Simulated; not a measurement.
# GaPt3: a trial structure relaxed, part 2 of 3

Aim: relax GaPt3 from this start, Ni3Sn (D0_19) type (P6_3/mmc, No. 194), and see where it ends.

DFT PBE, scalar-relativistic, plane waves, PAW. Earlier steps stand in the parts before.

### Step 3. The relaxation

input.yaml

```yaml
crystal:
  lattice:
    - [5.5839995509, 0.0, 0.0]
    - [-2.7919997755, 4.8358854658, 0.0]
    - [0.0, 0.0, 4.4820212078]
  atoms:
    - { symbol: Ga, position: [0.3333333333, 0.6666666667, 0.25] }
    - { symbol: Ga, position: [0.6666666667, 0.3333333333, 0.75] }
    - { symbol: Pt, position: [0.833, 0.666, 0.25] }
    - { symbol: Pt, position: [0.167, 0.833, 0.75] }
    - { symbol: Pt, position: [0.334, 0.167, 0.25] }
    - { symbol: Pt, position: [0.167, 0.334, 0.75] }
    - { symbol: Pt, position: [0.833, 0.167, 0.25] }
    - { symbol: Pt, position: [0.666, 0.833, 0.75] }
basis:
  ecutwfc: 420
kpoints:
  mp_grid: { grid: [12, 12, 8] }
hamiltonian:
  xc: pbe
scf:
  occupations: { method: gaussian, width: 0.1 }
output:
  forces: true
  stress: true
  eigenvalues: true
relax:
  adjacent_minimum: "off"
  f_tol: 0.01
  max_steps: 80
  cell: { stress_tol: 0.05 }
```

The run is started by

```bash
$ dft run input.yaml --threads 1 --pin off --max-ram 2560MiB --backend cpu --events-out ev --progress --plain --runs-dir out
```

The log of the run:

```text
Warning: RAYON_NUM_THREADS=1 ignored (pool sized by the plan → 1); use --threads N
Engine: dft, x86_64-unknown-linux-gnu
Pseudopotentials: kind: paw
Pseudopotential: Ga, paw, valence charge 13, recommended cutoff 420 eV (normal), Ga.paw
Pseudopotential: Pt, paw, valence charge 18, recommended cutoff 420 eV (normal), Pt.paw
Functional definition: PBE
  parameter kappa = 0.804
  parameter beta = 0.06672455060314922
  exchange = pbe_x(kappa = kappa, mu = beta*pi^2/3)
  correlation = pbe_c(beta = beta)
Crystal: 8 atoms, lattice volume = 121.031 Å³
Basis set: ecut = 420 eV, 2355 PW (Γ), exchange–correlation on 80×80×60 points (8 copies of the dense FFT grid, shifted against one another)
Bands: 81, of which v1, the nominal top of the filled ones, is band 67 counted from 1 (66 counted from 0)
Symmetry: 24 space group operations
Space group: P63/mmc (ITA 194), of the structure as read, at distance tolerance 4.9e-5 Å
k-points: 95 of 1152
Non-local potential: Ga, projectors of the file, l = 0: 2, l = 1: 2, l = 2: 3, l = 3: 1
Non-local potential: Pt, projectors of the file, l = 0: 3, l = 1: 2, l = 2: 2, l = 3: 1
PAW form: soft (Blöchl's): semilocal exchange-correlation on the pseudo side does not see the compensation charge
PAW one-centre angular grid: Ga, 590 points (default); XC on 64 Gauss nodes
PAW one-centre angular grid: Pt, 590 points (default); XC on 64 Gauss nodes
Initial density: superposition of atomic densities (neutral atoms: chi_scale 0, normalization atom), corrected by the library's trained network
Initial wavefunctions: pseudopotential atomic-orbital guess
Functional: x = pbe(κ = 0.804, μ = 0.2195149727645171), c = pbe(β = 0.06672455060314922)
SCF iter   1: F=—  HF=-82706.922057 eV  |F-HF|=—  |Δ(HF+E_count)|=         —  Δρ=6.10e-3  dr2=1.95e-2  ethr=1.77e-3  ⟨swp⟩=5.1  Hψ=24928  notcnv=0  defer=217
preconditioner: auto → Kerker (q_TF=auto, 2.775 Å⁻¹)  [metal: Δε(μ)=0.003 eV  Ē_g=11.313 eV  σ=0.100 eV  W_gap=0.02  n_scr=44 (ndim 8)  ℏωp=31.3 eV  f_vac=0.000  D(μ)=6.12/eV (n_scr^D=58)]
SCF iter   2: F=—  HF=-82706.928690 eV  |F-HF|=—  |Δ(HF+E_count)|=   6.63e-3  Δρ=3.29e-3  dr2=5.96e-3  ethr=1.45e-5  ⟨swp⟩=2.0  Hψ=11145  notcnv=0  defer=221
SCF iter   3: F=—  HF=-82706.929858 eV  |F-HF|=—  |Δ(HF+E_count)|=   1.17e-3  Δρ=4.15e-4  dr2=1.34e-4  ethr=4.44e-6  ⟨swp⟩=2.0  Hψ=9921  notcnv=0  defer=221
SCF iter   4: F=—  HF=-82706.929895 eV  |F-HF|=—  |Δ(HF+E_count)|=   3.75e-5  Δρ=2.00e-4  dr2=2.29e-5  ethr=9.98e-8  ⟨swp⟩=2.0  Hψ=10928  notcnv=0  defer=221
SCF iter   5: F=—  HF=-82706.929912 eV  |F-HF|=—  |Δ(HF+E_count)|=   1.70e-5  Δρ=4.82e-5  dr2=4.73e-6  ethr=1.71e-8  ⟨swp⟩=2.1  Hψ=9726  notcnv=0  defer=221
SCF iter   6: F=—  HF=-82706.929911 eV  |F-HF|=—  |Δ(HF+E_count)|=   7.80e-7  Δρ=1.95e-5  dr2=4.42e-7  ethr=3.53e-9  ⟨swp⟩=2.1  Hψ=9952  notcnv=0  defer=221
SCF iter   7: F=-82706.929911 eV  HF=-82706.929911 eV  |F-HF|=1.16e-8  |Δ(HF+E_count)|=   6.71e-8  Δρ=4.69e-6  dr2=2.49e-8  ethr=7.46e-11  ⟨swp⟩=8.4  Hψ=34434  notcnv=0
SCF 1 converged in 7 iterations: F = -82706.929911 eV  dr2 = 2.49e-8
relax step   1: F+E_penalty+E_count = -82706.92991120 eV  Δ(F+E_penalty+E_count) = +0.000e0 eV  max|allowed force component| = 2.923e-2 eV/Å  Δτ_max = 0.0000 Å  P = +3.906 GPa  Ω = 121.031 Å³  (7 SCF iters, dr2 threshold 1.00e-7 eV, accepted)
Crystal: 8 atoms, lattice volume = 126.397 Å³
Basis set: ecut = 420 eV, 2451 PW (Γ), exchange–correlation on 80×80×60 points (8 copies of the dense FFT grid, shifted against one another)
Initial density: handed on by an earlier stage of this run
Initial wavefunctions: those handed on with the density
iter 1 solved again at ethr=3.32e-5 eV; its pass at ethr=3.10e-3 eV (dr2=4.45e-2 eV) is discarded
SCF iter   1: F=—  HF=-82706.909869 eV  |F-HF|=—  |Δ(HF+E_count)|=         —  Δρ=4.77e-3  dr2=4.57e-2  ethr=3.32e-5  ⟨swp⟩=2.0  Hψ=33025  notcnv=0
preconditioner: auto → Kerker (q_TF=auto, 2.755 Å⁻¹)  [metal: Δε(μ)=0.001 eV  Ē_g=10.937 eV  σ=0.100 eV  W_gap=0.01  n_scr=44 (ndim 8)  ℏωp=30.6 eV  f_vac=0.000  D(μ)=6.70/eV (n_scr^D=70)]
SCF iter   2: F=—  HF=-82706.903029 eV  |F-HF|=—  |Δ(HF+E_count)|=   6.84e-3  Δρ=2.61e-3  dr2=1.50e-2  ethr=3.32e-5  ⟨swp⟩=1.0  Hψ=7695  notcnv=0
SCF iter   3: F=—  HF=-82706.900432 eV  |F-HF|=—  |Δ(HF+E_count)|=   2.60e-3  Δρ=8.15e-4  dr2=1.31e-3  ethr=1.12e-5  ⟨swp⟩=2.1  Hψ=11035  notcnv=0
SCF iter   4: F=—  HF=-82706.899791 eV  |F-HF|=—  |Δ(HF+E_count)|=   6.40e-4  Δρ=3.33e-4  dr2=2.09e-4  ethr=9.79e-7  ⟨swp⟩=2.0  Hψ=10488  notcnv=0
SCF iter   5: F=—  HF=-82706.899746 eV  |F-HF|=—  |Δ(HF+E_count)|=   4.56e-5  Δρ=9.57e-5  dr2=1.48e-5  ethr=1.56e-7  ⟨swp⟩=2.0  Hψ=11449  notcnv=0
SCF iter   6: F=-82706.899743 eV  HF=-82706.899743 eV  |F-HF|=2.32e-7  |Δ(HF+E_count)|=   2.19e-6  Δρ=1.98e-5  dr2=5.42e-7  ethr=5.97e-10  ⟨swp⟩=4.6  Hψ=37587  notcnv=0
SCF 2 converged in 6 iterations: F = -82706.899743 eV  dr2 = 5.42e-7
relax step   2: F+E_penalty+E_count = -82706.89974326 eV  Δ(F+E_penalty+E_count) = +3.017e-2 eV  max|allowed force component| = 9.535e-2 eV/Å  Δτ_max = 0.0033 Å  P = -5.099 GPa  Ω = 126.397 Å³  energy of the carried Pulay correction = -2.663e-3 eV  (6 SCF iters, dr2 threshold 8.00e-7 eV, rejected (line search))
Crystal: 8 atoms, lattice volume = 123.310 Å³
Basis set: ecut = 420 eV, 2379 PW (Γ), exchange–correlation on 80×80×60 points (8 copies of the dense FFT grid, shifted against one another)
iter 1 solved again at ethr=1.18e-5 eV; its pass at ethr=3.10e-3 eV (dr2=1.58e-2 eV) is discarded
SCF iter   1: F=—  HF=-82706.957722 eV  |F-HF|=—  |Δ(HF+E_count)|=         —  Δρ=2.75e-3  dr2=1.43e-2  ethr=1.18e-5  ⟨swp⟩=1.9  Hψ=30650  notcnv=0
preconditioner: auto → Kerker (q_TF=auto, 2.766 Å⁻¹)  [metal: Δε(μ)=0.001 eV  Ē_g=11.164 eV  σ=0.100 eV  W_gap=0.01  n_scr=44 (ndim 8)  ℏωp=31.0 eV  f_vac=0.000  D(μ)=6.40/eV (n_scr^D=58)]
SCF iter   2: F=—  HF=-82706.955520 eV  |F-HF|=—  |Δ(HF+E_count)|=   2.20e-3  Δρ=1.49e-3  dr2=4.65e-3  ethr=1.07e-5  ⟨swp⟩=1.0  Hψ=7695  notcnv=0
SCF iter   3: F=—  HF=-82706.954690 eV  |F-HF|=—  |Δ(HF+E_count)|=   8.31e-4  Δρ=4.44e-4  dr2=3.79e-4  ethr=3.47e-6  ⟨swp⟩=2.0  Hψ=11093  notcnv=0
SCF iter   4: F=—  HF=-82706.954510 eV  |F-HF|=—  |Δ(HF+E_count)|=   1.80e-4  Δρ=1.88e-4  dr2=6.15e-5  ethr=2.83e-7  ⟨swp⟩=2.0  Hψ=10542  notcnv=0
SCF iter   5: F=—  HF=-82706.954530 eV  |F-HF|=—  |Δ(HF+E_count)|=   2.02e-5  Δρ=5.19e-5  dr2=4.64e-6  ethr=4.59e-8  ⟨swp⟩=2.0  Hψ=11302  notcnv=0
SCF iter   6: F=—  HF=-82706.954535 eV  |F-HF|=—  |Δ(HF+E_count)|=   4.99e-6  Δρ=1.14e-5  dr2=1.83e-7  ethr=3.46e-9  ⟨swp⟩=2.0  Hψ=10253  notcnv=0
SCF iter   7: F=—  HF=-82706.954535 eV  |F-HF|=—  |Δ(HF+E_count)|=   2.26e-8  Δρ=2.75e-6  dr2=8.74e-9  ethr=1.37e-10  ⟨swp⟩=2.0  Hψ=11037  notcnv=0
SCF iter   8: F=—  HF=-82706.954535 eV  |F-HF|=—  |Δ(HF+E_count)|=  2.04e-10  Δρ=5.27e-7  dr2=3.07e-10  ethr=6.52e-12  ⟨swp⟩=2.0  Hψ=12297  notcnv=0
SCF iter   9: F=-82706.954535 eV  HF=-82706.954535 eV  |F-HF|=0.00e0  |Δ(HF+E_count)|=  8.73e-11  Δρ=1.35e-7  dr2=2.22e-11  ethr=1.00e-12  ⟨swp⟩=4.1  Hψ=26445  notcnv=0
SCF 3 converged in 9 iterations: F = -82706.954535 eV  dr2 = 2.22e-11
relax step   3: F+E_penalty+E_count = -82706.95453513 eV  Δ(F+E_penalty+E_count) = -2.462e-2 eV  max|allowed force component| = 7.068e-3 eV/Å  Δτ_max = 0.0006 Å  P = -0.217 GPa  Ω = 123.310 Å³  energy of the carried Pulay correction = -1.145e-3 eV  (9 SCF iters, accepted)
Crystal: 8 atoms, lattice volume = 123.190 Å³
iter 1 solved again at ethr=2.53e-8 eV; its pass at ethr=3.10e-3 eV (dr2=3.39e-5 eV) is discarded
SCF iter   1: F=—  HF=-82706.954666 eV  |F-HF|=—  |Δ(HF+E_count)|=         —  Δρ=1.64e-4  dr2=3.12e-5  ethr=2.53e-8  ⟨swp⟩=2.0  Hψ=28495  notcnv=0
preconditioner: auto → Kerker (q_TF=auto, 2.767 Å⁻¹)  [metal: Δε(μ)=0.003 eV  Ē_g=11.165 eV  σ=0.100 eV  W_gap=0.02  n_scr=44 (ndim 8)  ℏωp=31.0 eV  f_vac=0.000  D(μ)=6.38/eV (n_scr^D=58)]
SCF iter   2: F=—  HF=-82706.954700 eV  |F-HF|=—  |Δ(HF+E_count)|=   3.44e-5  Δρ=8.58e-5  dr2=9.67e-6  ethr=2.33e-8  ⟨swp⟩=1.0  Hψ=7695  notcnv=0
SCF iter   3: F=—  HF=-82706.954699 eV  |F-HF|=—  |Δ(HF+E_count)|=   1.73e-6  Δρ=2.30e-5  dr2=1.12e-6  ethr=7.22e-9  ⟨swp⟩=2.0  Hψ=9213  notcnv=0
SCF iter   4: F=—  HF=-82706.954698 eV  |F-HF|=—  |Δ(HF+E_count)|=   5.38e-7  Δρ=9.20e-6  dr2=2.24e-7  ethr=8.36e-10  ⟨swp⟩=2.0  Hψ=9776  notcnv=0
iter 5 did not close the SCF: its close was put off for the readings that it lacked (scf_convergence_deferred on its scf_iter line)
SCF iter   5: F=-82706.954698 eV  HF=-82706.954698 eV  |F-HF|=6.14e-9  |Δ(HF+E_count)|=   5.47e-8  Δρ=3.88e-6  dr2=1.38e-8  ethr=1.67e-10  ⟨swp⟩=2.0  Hψ=10370  notcnv=0
SCF iter   6: F=-82706.954698 eV  HF=-82706.954698 eV  |F-HF|=3.64e-10  |Δ(HF+E_count)|=   3.38e-9  Δρ=7.99e-7  dr2=8.26e-10  ethr=1.03e-11  ⟨swp⟩=1.9  Hψ=23286  notcnv=0
SCF 4 converged in 6 iterations: F = -82706.954698 eV  dr2 = 8.26e-10
relax step   4: F+E_penalty+E_count = -82706.95469792 eV  Δ(F+E_penalty+E_count) = -1.628e-4 eV  max|allowed force component| = 3.258e-3 eV/Å  Δτ_max = 0.0003 Å  P = -0.005 GPa  Ω = 123.190 Å³  energy of the carried Pulay correction = -1.086e-3 eV  (6 SCF iters, dr2 threshold 1.96e-7 eV, accepted)
Basis set: ecut = 420 eV, 2379 PW (Γ), exchange–correlation on 80×80×64 points (8 copies of the dense FFT grid, shifted against one another)
Initial wavefunctions: pseudopotential atomic-orbital guess (no wavefunctions were taken with the density)
iter 1 solved again at ethr=1.54e-8 eV; its pass at ethr=3.10e-3 eV (dr2=2.06e-5 eV) is discarded
SCF iter   1: F=—  HF=-82706.955513 eV  |F-HF|=—  |Δ(HF+E_count)|=         —  Δρ=2.87e-4  dr2=2.54e-6  ethr=1.54e-8  ⟨swp⟩=3.4  Hψ=46732  notcnv=0
SCF iter   2: F=—  HF=-82706.955694 eV  |F-HF|=—  |Δ(HF+E_count)|=   1.81e-4  Δρ=1.47e-4  dr2=8.32e-7  ethr=1.90e-9  ⟨swp⟩=2.0  Hψ=8645  notcnv=0
SCF iter   3: F=—  HF=-82706.955759 eV  |F-HF|=—  |Δ(HF+E_count)|=   6.55e-5  Δρ=1.88e-5  dr2=1.34e-8  ethr=6.21e-10  ⟨swp⟩=2.0  Hψ=8737  notcnv=0
SCF iter   4: F=—  HF=-82706.955760 eV  |F-HF|=—  |Δ(HF+E_count)|=   9.95e-7  Δρ=3.15e-6  dr2=4.98e-9  ethr=1.00e-11  ⟨swp⟩=2.1  Hψ=12519  notcnv=0
SCF iter   5: F=—  HF=-82706.955760 eV  |F-HF|=—  |Δ(HF+E_count)|=   1.65e-8  Δρ=4.36e-7  dr2=2.71e-10  ethr=3.71e-12  ⟨swp⟩=2.3  Hψ=11300  notcnv=0
SCF iter   6: F=-82706.955760 eV  HF=-82706.955760 eV  |F-HF|=0.00e0  |Δ(HF+E_count)|=  1.16e-10  Δρ=1.11e-7  dr2=2.09e-11  ethr=1.00e-12  ⟨swp⟩=4.1  Hψ=24817  notcnv=0
SCF 5 converged in 6 iterations: F = -82706.955760 eV  dr2 = 2.09e-11
relax step   5: F+E_penalty+E_count = -82706.95576012 eV  Δ(F+E_penalty+E_count) = -1.062e-3 eV  max|allowed force component| = 3.238e-3 eV/Å  Δτ_max = 0.0000 Å  P = -0.012 GPa  Ω = 123.190 Å³  stress off target by 1.98e-2 GPa  SCF on the basis re-selected at this cell (its energy is not comparable with the rows above)  (6 SCF iters)
basis re-selected at this cell: Δ(F+E_penalty+E_count) = -1.062e-3 eV, ΔP = -0.007 GPa vs the last step (what re-selecting the basis moved, of the pressure what is left beyond the Pulay correction that the steps carried, after the strain that the cell walked since its last selection, with what the two solves' SCF thresholds leave and, on support functions, any second-order correction that the steps lacked; it is no measure of the basis error at this ecutwfc). The dense FFT grid was sized anew with the basis: this SCF ran on 40×40×32 points, the steps before it on 40×40×30, so part of this shift can come from that change (see relax.cell in the input reference). This SCF's stress stands 1.98e-2 GPa from its target on what of the cell is left free (relax.cell.stress_tol is 5.00e-2 GPa) and its largest allowed force component is 3.24e-3 eV/Å (relax.f_tol is 1.00e-2 eV/Å): within both
SCF converged after 6 iterations
Free energy (F): -82706.955760 eV
Harris-Foulkes:  -82706.955760 eV  (|F-HF|=0.00e0)
Internal energy: -82706.923858 eV  (E = F + TS)
E sigma→0 (E₀):  -82706.939809 eV
Entropy (-TS):   -0.031902 eV (-3.988 meV/atom)
Fermi energy:    20.181403 eV
--- Per-component energies (eV) ---
  E_band       = -904.808777
  E_kinetic    = 4061.134301
  E_local      = -12463.140340  (includes V_loc(G=0)·N_el)
  E_nonlocal   = 2053.982348
  E_hartree    = 4971.876685
  E_xc         = -1708.727996
  E_vxc        = -1933.327528  (∫ρ·V_xc dr)
  E_paw        = -60709.933904  (= ΣΔE_a)
  E_vpaw       = -2567.211634  (= ΣTr[D̂ρ^β])
  E_aug_tail   = 0.001035  (compensation charges beyond the density's cutoff)
  E_ewald      = -18912.115986
  E_smearing   = -0.031902  (= −TS)
  E_closure    = -0.000000  (closes the sum)
  Σ components = -82706.955760   (vs F -82706.955760, Δ=0.00e0)
--- Forces (eV/Å), atoms counted from 1 ---
  atom   1  Ga    -0.00000000     0.00000000     0.00000000
  atom   2  Ga     0.00000000    -0.00000000     0.00000000
  atom   3  Pt     0.00000000    -0.00323847     0.00000000
  atom   4  Pt     0.00280459    -0.00161923     0.00000000
  atom   5  Pt     0.00280459     0.00161923     0.00000000
  atom   6  Pt    -0.00000000     0.00323847     0.00000000
  atom   7  Pt    -0.00280459     0.00161923     0.00000000
  atom   8  Pt    -0.00280459    -0.00161923     0.00000000
  max |Σ_I F_I| component: 2.86e-17 eV/Å
--- Stress (GPa, compression-positive) ---
       -0.007773      -0.000000       0.000000
       -0.000000      -0.007773       0.000000
        0.000000       0.000000      -0.019818
  P = ⅓ Tr σ = -0.0118 GPa (-0.118 kbar)
--- Band table (eV; the first three rows and the last of 95) ---
  k-point 0: bands = ["-78.1057", "-78.0865", "-78.0865", "-78.0838", "-78.0756", "-78.0756", "-32.5254", "-32.5177", "-32.4554", "-32.4097", "-32.4097", "-32.3976", "-32.3976", "-32.3841", "-32.3841", "-32.3021", "-32.2589", "-32.2589", "-32.2095", "-32.2075", "-32.2075", "-32.1927", "-32.1927", "-32.1891", "5.1836", "5.1836", "5.1886", "5.1935", "5.1935", "5.1981", "5.1981", "5.2070", "5.2349", "5.2349", "9.3708", "12.1926", "14.0258", "14.1207", "14.1459", "14.2709", "14.2709", "14.7329", "14.7329", "15.5175", "15.5175", "16.1578", "16.1578", "16.3679", "16.3680", "16.7127", "16.7127", "16.7391", "17.0779", "17.0779", "18.2935", "18.2935", "18.4501", "18.4501", "18.6032", "18.8890", "18.8890", "18.9518", "18.9518", "19.5483", "20.1575", "20.4539", "20.4981", "20.5332", "21.4933", "21.4933", "22.3871", "22.3871", "23.2201", "25.4961", "25.4961", "25.5497", "25.8687", "27.1774", "28.1600", "28.1600", "29.1451"]
  k-point 1: bands = ["-78.1048", "-78.0860", "-78.0860", "-78.0846", "-78.0760", "-78.0760", "-32.5247", "-32.5161", "-32.4480", "-32.4388", "-32.4388", "-32.3946", "-32.3946", "-32.3616", "-32.3616", "-32.2978", "-32.2559", "-32.2559", "-32.2195", "-32.2075", "-32.2075", "-32.1935", "-32.1920", "-32.1920", "5.1838", "5.1838", "5.1854", "5.1854", "5.1902", "5.2061", "5.2061", "5.2077", "5.2333", "5.2333", "9.5142", "12.1187", "14.0035", "14.0462", "14.2836", "14.2836", "14.2836", "14.7838", "14.7838", "15.5932", "15.5932", "15.7402", "15.7402", "15.8534", "16.4783", "17.0992", "17.0992", "17.2734", "17.2734", "17.4227", "17.9924", "18.2694", "18.2694", "18.3054", "18.3054", "18.8459", "18.8459", "19.0407", "19.0407", "19.4940", "20.0648", "20.3253", "20.4882", "20.4935", "21.2976", "21.2976", "22.3132", "22.3132", "23.9902", "24.2740", "25.4961", "25.4961", "26.9624", "26.9920", "26.9920", "27.3395", "29.5699"]
  k-point 2: bands = ["-78.1025", "-78.0870", "-78.0849", "-78.0849", "-78.0772", "-78.0772", "-32.5226", "-32.5141", "-32.4615", "-32.4615", "-32.4247", "-32.4187", "-32.4187", "-32.3194", "-32.3194", "-32.2857", "-32.2511", "-32.2511", "-32.2478", "-32.2075", "-32.2075", "-32.2058", "-32.1918", "-32.1918", "5.1782", "5.1782", "5.1837", "5.1837", "5.1945", "5.2089", "5.2138", "5.2138", "5.2292", "5.2292", "9.9304", "11.9772", "13.6731", "13.7525", "14.3278", "14.3278", "14.8867", "14.8892", "14.8892", "15.3221", "15.3221", "15.5207", "15.7317", "15.7317", "16.8035", "16.9876", "17.2299", "17.2299", "18.0219", "18.0655", "18.0655", "18.1183", "18.1183", "18.1715", "18.1715", "18.8155", "18.8155", "19.1178", "19.1178", "19.4695", "19.5362", "20.2858", "20.3911", "20.4598", "20.7632", "20.7632", "22.0306", "22.0306", "23.2616", "24.8691", "25.3825", "25.3825", "25.9455", "25.9455", "27.1752", "29.0101", "29.4700"]
  k-point 94: bands = ["-78.0881", "-78.0881", "-78.0876", "-78.0876", "-78.0810", "-78.0810", "-32.4487", "-32.4487", "-32.4422", "-32.4422", "-32.4271", "-32.4271", "-32.3412", "-32.3412", "-32.3173", "-32.3173", "-32.2703", "-32.2703", "-32.2667", "-32.2667", "-32.2223", "-32.2223", "-32.2180", "-32.2180", "5.2006", "5.2006", "5.2082", "5.2082", "5.2100", "5.2100", "5.2179", "5.2179", "5.2190", "5.2190", "12.4775", "12.4775", "13.4113", "13.4113", "14.2773", "14.2773", "15.0584", "15.0584", "15.4036", "15.4036", "15.5577", "15.5577", "15.7730", "15.7730", "15.8915", "15.8915", "16.5524", "16.5524", "17.2160", "17.2160", "17.2944", "17.2944", "18.0117", "18.0117", "18.0362", "18.0362", "18.8499", "18.8499", "18.9573", "18.9573", "19.3558", "19.3558", "19.8489", "19.8489", "19.9525", "19.9525", "24.0780", "24.0780", "24.0887", "24.0887", "26.2031", "26.2031", "29.6324", "29.6324", "29.6833", "29.6833", "30.6683"]
--- Relaxed structure (4 steps of the walk, 3 accepted, 1 SCFs on fresh bases) ---
  F+E_penalty+E_count = -82706.95576012 eV   max|allowed force component| = 3.238e-3 eV/Å   (the final SCF, on the basis selected at the relaxed cell)
  cell:  # Å, volume = 123.1899 Å³
    - [5.621258190525213, 2.9060200493246465e-11, 0.0]
    - [-2.8106290952877733, 4.86815239421165, 0.0]
    - [0.0, 0.0, 4.50170754248329]
  atoms:
    - { symbol: Ga, position: [0.33333333333333337, 0.6666666666666669, 0.25] }
    - { symbol: Ga, position: [0.6666666666666667, 0.33333333333333337, 0.7500000000000001] }
    - { symbol: Pt, position: [0.8329714797598587, 0.6659429595197174, 0.25] }
    - { symbol: Pt, position: [0.1670285202401414, 0.8329714797598589, 0.7500000000000001] }
    - { symbol: Pt, position: [0.3340570404802827, 0.16702852024014128, 0.25] }
    - { symbol: Pt, position: [0.1670285202401413, 0.3340570404802826, 0.7500000000000001] }
    - { symbol: Pt, position: [0.8329714797598586, 0.16702852024014134, 0.25] }
    - { symbol: Pt, position: [0.6659429595197174, 0.8329714797598586, 0.7500000000000001] }
```

Wall time 2.1 min (1 thread of Intel Xeon 6975P-C (Granite Rapids), shared host); peak memory 0.9 GiB.

Step by step:

| step | E - E(step 1) (eV/cell) | largest force component (eV/Å) | pressure (GPa) | volume (Å³) |
| --- | --- | --- | --- | --- |
| 1 | 0.0000 | 0.0292 | 3.91 | 121.03 |
| 2 | 0.0302 | 0.0954 | -5.10 | 126.40 |
| 3 | -0.0246 | 0.0071 | -0.22 | 123.31 |
| 4 | -0.0248 | 0.0033 | 0.00 | 123.19 |
| 5 | -0.0258 | 0.0032 | -0.01 | 123.19 |

Step 1 is the start. Step 5 repeats the geometry before it on a plane-wave basis chosen anew for that cell, so its energy need not be comparable with the rows above. Step 2 was tried and not accepted.

|  | before | after | change |
| --- | --- | --- | --- |
| a (Å) | 5.584 | 5.621 | +0.7 % |
| b (Å) | 5.584 | 5.621 | +0.7 % |
| c (Å) | 4.482 | 4.502 | +0.4 % |
| volume (Å³/atom) | 15.13 | 15.40 | +1.8 % |
| shortest distance (Å) | 2.759 | 2.773 | +0.5 % |
| space group (0.01 Å) | P6_3/mmc | P6_3/mmc | same |

Forces and stress were held to the start's 24 operations: a distortion of lower symmetry was not tested.

(Part 2 of 3 ends here.)
